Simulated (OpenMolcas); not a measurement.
# C2H7AlO (SMILES [CH3][Al]([CH3])[OH]): a chain of runs, part 2 of 3

OpenMolcas 26.06. Earlier steps stand in the parts before.

### 5 An energy scan at SC-NEVPT2(2,2)/ANO-R1 (sfX2C, RICD fitting, pt2 variant SC-NEVPT2) (run 4)

step4.inp reads:

```
>>> EXPORT MOLCAS_PRINT=2
>>> COPY $CurrDir/step2.RasOrb $Project.RasOrb
>>> ForEach K in (1, 2, 3, 4, 5, 6, 7, 8, 9)

&gateway
  coord
  $CurrDir/point$K.xyz
  basis
  ANO-R1
  group
  NoSym
  ricd

&seward

&rasscf
  fileorb
  $Project.RasOrb
  spin
  1
  nactel
  2 0 0
  inactive
  19
  ras2
  2
  orblisting
  Nothing

&caspt2
  sc-nevpt2
  frozen
  8
>>> EndDo
```

The run is started by

```bash
$ export MOLCAS_MEM=1860
$ pymolcas step4.inp > step4.log
```

The log of the run:

```text
--- Start Module: gateway ---

                                              &GATEWAY

                       available to each process: 1.9 GB of memory, 1 thread

++    Symmetry information:
      ---------------------

                    Character Table for C1

                             E
                    a        1  x, y, xy, Rz, z, xz, Ry, yz, Rx, I
--

++    Basis set information:
      ----------------------

      Basis set label: C.ANO-R...3S2P1D.

      Electronic valence basis set:
      ------------------
      Associated Effective Charge   6.000000 au
      Associated Actual Charge      6.000000 au
      Nuclear Model: Finite nucleus - Gaussian distribution
        Gaussian exponent, Xi/bohr**(-2):  6.80775E+08

      Shell  nPrim  nBasis  Cartesian Spherical Contaminant
         s      12       3        X
         p       7       2        X
         d       3       1                 X

      Basis set label: AL.ANO-R...4S3P1D.

      Electronic valence basis set:
      ------------------
      Associated Effective Charge  13.000000 au
      Associated Actual Charge     13.000000 au
      Nuclear Model: Finite nucleus - Gaussian distribution
        Gaussian exponent, Xi/bohr**(-2):  4.43360E+08

      Shell  nPrim  nBasis  Cartesian Spherical Contaminant
         s      16       4        X
         p      11       3        X
         d       7       1                 X

      Basis set label: C.ANO-R...3S2P1D.

      Electronic valence basis set:
      ------------------
      Associated Effective Charge   6.000000 au
      Associated Actual Charge      6.000000 au
      Nuclear Model: Finite nucleus - Gaussian distribution
        Gaussian exponent, Xi/bohr**(-2):  6.80775E+08

      Shell  nPrim  nBasis  Cartesian Spherical Contaminant
         s      12       3        X
         p       7       2        X
         d       3       1                 X

      Basis set label: O.ANO-R...3S2P1D.

      Electronic valence basis set:
      ------------------
      Associated Effective Charge   8.000000 au
      Associated Actual Charge      8.000000 au
      Nuclear Model: Finite nucleus - Gaussian distribution
        Gaussian exponent, Xi/bohr**(-2):  5.86314E+08

      Shell  nPrim  nBasis  Cartesian Spherical Contaminant
         s      13       3        X
         p       8       2        X
         d       4       1                 X

      Basis set label: H.ANO-R...2S1P.

      Electronic valence basis set:
      ------------------
      Associated Effective Charge   1.000000 au
      Associated Actual Charge      1.000000 au
      Nuclear Model: Finite nucleus - Gaussian distribution
        Gaussian exponent, Xi/bohr**(-2):  2.12482E+09

      Shell  nPrim  nBasis  Cartesian Spherical Contaminant
         s       7       2        X
         p       4       1        X
--

++    Molecular structure info:
      -------------------------

                    ************************************************
                    **** Cartesian Coordinates / bohr, angstrom ****
                    ************************************************

     Center  Label                x              y              z                     x              y              z
        1      C1               0.169858       2.916159      -2.004336              0.089885       1.543165      -1.060649
        2      AL2             -0.233598      -0.402200      -0.475359             -0.123615      -0.212835      -0.251549
        3      C3               1.215632      -1.369551       2.779506              0.643285      -0.724735       1.470851
[... 7 lines of this table left out ...]
       11      H11             -2.272991      -4.214155      -1.607116             -1.202815      -2.230035      -0.850449

                    ***************************************
                    *    InterNuclear Distances / bohr    *
                    ***************************************

               1 C1            2 AL2           3 C3            4 O4            5 H5            6 H6
    1 C1       0.000000
    2 AL2      3.675875        0.000000
    3 C3       6.507388        3.691907        0.000000
    4 O4       5.848433        3.221674        5.995461        0.000000
[... 6 lines of this table left out ...]
   11 H11      7.547628        4.468893        6.285278        1.805615        8.738715        8.742557

               7 H7            8 H8            9 H9           10 H10          11 H11
    7 H7       0.000000
    8 H8       9.054049        0.000000
    9 H9       9.630509        3.322660        0.000000
   10 H10      8.647538        3.320301        3.342560        0.000000
   11 H11      7.739165        7.058777        6.048278        8.105711        0.000000

                    *******************************************
                    *    InterNuclear Distances / angstrom    *
                    *******************************************

               1 C1            2 AL2           3 C3            4 O4            5 H5            6 H6
    1 C1       0.000000
    2 AL2      1.945189        0.000000
    3 C3       3.443561        1.953673        0.000000
    4 O4       3.094857        1.704836        3.172661        0.000000
[... 6 lines of this table left out ...]
   11 H11      3.994032        2.364836        3.326026        0.955490        4.624329        4.626362

[... 145 lines left out ...]
                                         RASSCF iterations: Energy and convergence statistics
[... 22 lines left out ...]
      conf/sym  11     Coeff  Weight
[... 24 lines left out ...]
      Final state energy(ies):
[... 94 lines left out ...]
      Spin density orbitals for root   1 are written to the SPDORB.1 file
[... 93 lines left out ...]
      Reference energy:        -397.2141215906
[... 16 lines left out ...]
      Total energy:            -397.7517698417
[... 313 lines left out ...]
      Convergence after 10 iterations
[... 16 lines left out ...]
      Natural orbitals and occupation numbers for root  1
[... 23 lines left out ...]
::    RASSCF root number  1 Total energy:   -397.22552512
[... 100 lines left out ...]
 ###    WARNING: User changed nr of frozen orbitals.                         ###
[... 84 lines left out ...]
      Total energy:            -397.7628789184
[... 15 lines left out ...]
      Reference weight:           0.84833
[... 319 lines left out ...]
      Note: transformation to natural orbitals
[... 12 lines left out ...]
      *                                                    Final results                                                     *
[... 20 lines left out ...]
      Von Neumann Entropy (Root   1) =  0.09364
[... 145 lines left out ...]
      Imaginary shift                            0.00
[... 40 lines left out ...]
      Reference weight:           0.84775
[... 27 lines left out ...]
::    SC-NEVPT2 Root  1     Total energy:   -397.75833101
[... 308 lines left out ...]
      printout of CI-coefficients larger than  0.05 for root  1
[... 12 lines left out ...]
++    Final optimization conditions:
[... 46 lines left out ...]
      Dipole Moment (debye):
[... 134 lines left out ...]
 Compute H0 matrices for state    1
[... 29 lines left out ...]
  FINAL SC-NEVPT2 RESULT:
[... 237 lines left out ...]
      Nuclear repulsion energy =  153.08641126
[... 90 lines left out ...]
      energy=    -397.168937
[... 15 lines left out ...]
      RASSCF energy for state  1                   -397.16893711
[... 100 lines left out ...]
      Natural orbitals for root   1 are written to the RASORB.1 file
[... 92 lines left out ...]
  FINAL PC-NEVPT2 RESULT:
[... 15 lines left out ...]
      Reference energy:        -397.1689371067
[... 304 lines left out ...]
                                         RASSCF iterations: Energy and convergence statistics
[... 22 lines left out ...]
      conf/sym  11     Coeff  Weight
[... 24 lines left out ...]
      Final state energy(ies):
[... 91 lines left out ...]
      Spin density orbitals for root   1 are written to the SPDORB.1 file
[... 93 lines left out ...]
      Reference energy:        -397.1314823704
[... 16 lines left out ...]
      Total energy:            -397.6617556915
[... 311 lines left out ...]
      Convergence after 12 iterations
[... 16 lines left out ...]
      Natural orbitals and occupation numbers for root  1
[... 23 lines left out ...]
::    RASSCF root number  1 Total energy:   -397.09921772
[... 102 lines left out ...]
 ###    WARNING: User changed nr of frozen orbitals.                         ###
[... 84 lines left out ...]
      Total energy:            -397.6262115905
[... 15 lines left out ...]
      Reference weight:           0.84824
[... 317 lines left out ...]
      Note: transformation to natural orbitals
[... 12 lines left out ...]
      *                                                    Final results                                                     *
[... 20 lines left out ...]
      Von Neumann Entropy (Root   1) =  0.81675
[... 147 lines left out ...]
      Imaginary shift                            0.00
[... 40 lines left out ...]
      Reference weight:           0.84915
[... 27 lines left out ...]
::    SC-NEVPT2 Root  1     Total energy:   -397.60046366
[... 306 lines left out ...]
      printout of CI-coefficients larger than  0.05 for root  1
[... 12 lines left out ...]
++    Final optimization conditions:
[... 46 lines left out ...]
      Dipole Moment (debye):
[... 11 lines left out ...]
      LoProp population analysis for root number:  1
      -----------------------------------------------

++    LoProp analysis:
      ----------------

++    Static properties:
      ------------------

      LoProp Charges per center

                   C1       AL2      C3       O4       H5       H6       H7       H8       H9       H10
      Nuclear      6.0000  13.0000   6.0000   8.0000   1.0000   1.0000   1.0000   1.0000   1.0000   1.0000
      Electronic  -6.7576 -11.9963  -7.0345  -8.8167  -1.0167  -0.7607  -0.7534  -0.7586  -0.7655  -0.7575

      Total       -0.7576   1.0037  -1.0345  -0.8167  -0.0167   0.2393   0.2466   0.2414   0.2345   0.2425

                   H11
      Nuclear      1.0000
      Electronic  -0.5826

      Total        0.4174
--

      Natural Bond Order analysis for root number:  1

++    Natural Bond Order analysis
      ---------------------------
      Based on LoProp computed density
      -------------------------------------------------------------------------------------
      Atom A       Atom B       Bond Order
      -------------------------------------------------------------------------------------
      NBO located      0.997 non-bonded electrons on atom C1
      NBO located      0.992 non-bonded electrons on atom AL2
      NBO located      1.000 non-bonded electrons on atom AL2
      NBO located      0.999 non-bonded electrons on atom AL2
      NBO located      0.998 non-bonded electrons on atom AL2
      NBO located      0.997 non-bonded electrons on atom AL2
      NBO located      0.996 non-bonded electrons on atom C3
      NBO located      0.999 non-bonded electrons on atom O4
      The remaining   14.960 electrons are to be considered as diffuse
--

--

      Average orbitals are written to the RASORB file
      Natural orbitals for root   1 are written to the RASORB.1 file
      Spin density orbitals for root   1 are written to the SPDORB.1 file

--- Stop Module: rasscf /rc=_RC_ALL_IS_WELL_ ---
--- Module rasscf spent 3 seconds ---

--- Start Module: caspt2 ---

                                              &CASPT2

                       available to each process: 1.9 GB of memory, 1 thread

 ###############################################################################
 ###    WARNING: User changed nr of frozen orbitals.                         ###
 ###############################################################################

++    Wave function specifications:
      -----------------------------

      Number of closed shell electrons          22
      Number of electrons in active shells       2
      Max number of holes in RAS1 space          0
      Max number of electrons in RAS3 space      0
      Number of inactive orbitals               11
      Number of active orbitals                  2
      Number of secondary orbitals              74
      Spin quantum number                      0.0
      State symmetry                             1
      Number of CSFs                             3
      Number of CASSCF root(s) available         1
      NEVPT2 state passed to geometry opt.       1
      A file JOBMIX will be created
      This is a CASSCF or RASSCF reference function
--

++    Orbital specifications:
      -----------------------

      Symmetry species                           1
                                                 a
      Frozen orbitals                            8
      Inactive orbitals                         11
      Active orbitals                            2
      Secondary orbitals                        74
      Deleted orbitals                           0
      Number of basis functions                 95
--

++    NEVPT2 specifications:
      ----------------------

      Type of calculation                        SS-NEVPT2
      Internal contraction for energies          partially and strongly contracted
                                                 (PC-NEVPT2 and SC-NEVPT2)
      Denominator threshold for SC-NEVPT2        1.00E-09
      Fock operator                              state-specific
      0th-order Hamiltonian                      DYALL
      IPEA shift                                 0.00
      Real shift                                 0.00
      Imaginary shift                            0.00
      The input orbitals will be transformed to quasi-canonical
--

--------------------------------------------------------------------------------
 Estimated memory requirements:
  POLY3 :                   250070
  RHS:                      646576
  SIGMA :                   616300
  PRPCTL:                        0
 Available workspace:    232483962

++ NEVPT2 computation for group   1

********************************************************************************
 Multi-State initialization phase begins for group   1
--------------------------------------------------------------------------------
********************************************************************************
 Compute H0 matrices for state    1
--------------------------------------------------------------------------------
--------------------------------------------------------------------------------
 H0 matrices have been computed.

********************************************************************************
  NEVPT2 EQUATION SOLUTION
--------------------------------------------------------------------------------

  Total nr of NEVPT2 parameters:
   Before reduction:      488556
   After  reduction:      476352

 Variance of |WF0>:       1.8397998459
-----------------------------------------------------------------------------------------------------------------------------

  FINAL PC-NEVPT2 RESULT:

      Reference energy:        -397.0659652830
      E2 (Non-variational):      -0.5222016220
      E2 (Variational):          -0.5222016220
      Total energy:            -397.5881669050
      Residual norm:              0.0000000000
      Reference weight:           0.84991

      Contributions to the PC-NEVPT2 correlation energy
      Active & Virtual Only:         -0.0001741285
      One Inactive Excited:          -0.0379522325
      Two Inactive Excited:          -0.4840752610

  FINAL SC-NEVPT2 RESULT:

      Reference energy:        -397.0659652830
      E2 (Non-variational):      -0.5221609877
      E2 (Variational):          -0.5221609877
      Total energy:            -397.5881262706
      Residual norm:              0.0000000000
      Reference weight:           0.84999

      Contributions to the SC-NEVPT2 correlation energy
      Active & Virtual only:         -0.0001741641
      One Inactive Excited:          -0.0379124727
      Two Inactive Excited:          -0.4840743509

   (Skip denominator check etc. with SC-NEVPT2 wavefunction)

   (Skipping property calculation,
    use PROP keyword to activate)
--

  Total SC-NEVPT2 energies:
::    SC-NEVPT2 Root  1     Total energy:   -397.58812627

  A NEW JOBIPH FILE NAMED 'JOBMIX' IS PREPARED.
********************************************************************************
--- Stop Module: caspt2 /rc=_RC_ALL_IS_WELL_ ---

>>> END FOREACH

.##################.
.# Happy landing! #.
.##################.

    Timing: Wall=73.40 User=67.85 System=5.43
```

Wall time 74 s (1 thread of Arm Neoverse V1, shared host); peak memory 0.085 GiB.

The scan, from its lowest point:

```csv
H5–C1 (Å),energy (kJ/mol)
0.985,29.1
1.095,0.0
1.204,11.8
1.369,66.1
1.588,158.7
1.861,265.4
2.190,358.9
2.628,426.3
3.285,458.7
```

(Continued in part 3 of 3.)
